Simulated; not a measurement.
# HS (SMILES [SH]) at U-revPBE/3-21G

What is the electronic atomisation energy of HS at U-revPBE/3-21G? 

Program for the calculation: unnamed code.

55 further runs of the same task are left out: 2 that didn't finish, 53 set aside as unsound or not needed.

**1. Starting point**

HS has 2 atoms, charge 0, and is taken as a doublet. SMILES: `[SH]`. The shape is that of a PBE0-D4/def2-TZVP optimisation.

Bond lengths: S1–H2 1.346 Å.

**2. A single-point energy at U-revPBE/3-21G**

Input file in.yaml:

```yaml
crystal:
  periodic: [false, false, false]
  atoms:
    - {symbol: S, position_ang: [0.574560, -0.187810, 0.295460]}
    - {symbol: H, position_ang: [-0.574560, 0.187810, -0.295460]}
basis:
  gaussian:
    orbitals: 3-21G.json
magnetization:
  spin_polarized: true
  initial_magnetization: 1
hamiltonian:
  xc: {name: revPBE}
accuracy: high
```

The basis set 3-21G is read from a file made from the Basis Set Exchange's data (not shown).

On the command line:

```console
$ dft run in.yaml --threads 1 --pin off --max-ram 3480MiB --events-out events.jsonl --progress --plain --runs-dir runs
```

Output:

```text
Warning: RAYON_NUM_THREADS=1 ignored (pool sized by the plan → 1); use --threads N
Functional definition: revPBE
  name "revPBE"
  parameter kappa = 1.245
  parameter beta = 0.06672455060314922
  exchange = pbe_x(kappa = kappa, mu = beta*pi^2/3)
  correlation = pbe_c(beta = beta)
269 factors; integrals over basis functions are off by at most 3.6e-9 eV
mean field evaluation 1: about -10794.1691 eV, gradient 5.2e0 eV
mean field evaluation 2: about -10794.1611 eV, gradient 5.6e0 eV
mean field evaluation 4: about -10794.3620 eV, gradient 2.1e-1 eV
mean field evaluation 8: about -10794.3540 eV, gradient 1.5e-3 eV
mean field evaluation 16: about -10794.3407 eV, gradient 1.1e0 eV
mean field -10794.35399317 eV, -396.6851925732 hartree, gradient 5.2e-8 eV, S^2 0.750741; 1 other end points of the search recorded, 0 dependent functions left out
reference -10794.35399517 eV, -396.6851926464 hartree; 9, 8 occupied and 6, 7 virtual orbitals, 269 factors
Total energy: -10794.35399517 eV, -396.6851926464 hartree
```

Run time: 0.82 s. Hardware: 1 thread of Arm Neoverse V1, shared host.

**3. The H atom**

Input file molecule.yaml:

```yaml
crystal:
  periodic: [false, false, false]
  atoms:
    - {symbol: H, position_ang: [0.000000, 0.000000, 0.000000]}
basis:
  gaussian:
    orbitals: 3-21G.json
magnetization:
  spin_polarized: true
  initial_magnetization: 1
hamiltonian:
  xc: {name: revPBE}
accuracy: high
```

The basis set 3-21G is read from a file made from the Basis Set Exchange's data (not shown).

Run the same way, it converges to -0.49896 Eh (log not shown).

**4. The S atom at the same level**

Input file job.yaml:

```yaml
crystal:
  periodic: [false, false, false]
  atoms:
    - symbol: S
      position_ang: [0.000000, 0.000000, 0.000000]
basis:
  gaussian:
    orbitals: 3-21G.json
magnetization:
  spin_polarized: true
  initial_magnetization: 2
hamiltonian:
  xc: {name: revPBE}
accuracy: high
```

The basis set 3-21G is read from a file made from the Basis Set Exchange's data (not shown).

Run the same way, it converges to -396.06592 Eh (log not shown).

**5. Summary of results**

At U-revPBE/3-21G:

| quantity | value |
| --- | --- |
| molecule: total energy | -396.68519 Eh |
| molecule: ⟨S²⟩ | 0.751 |
| H atom: total energy | -0.49896 Eh |
| H atom: ⟨S²⟩ | 0.750 |
| S atom: total energy | -396.06592 Eh |
| S atom: ⟨S²⟩ | 2.000 |
| electronic atomisation energy | 3.274 eV |

Taking the molecule apart into free atoms costs 3.27 eV (316 kJ/mol), before zero-point energy and without spin-orbit coupling. The basis has no polarisation functions, which makes bonds too weak.
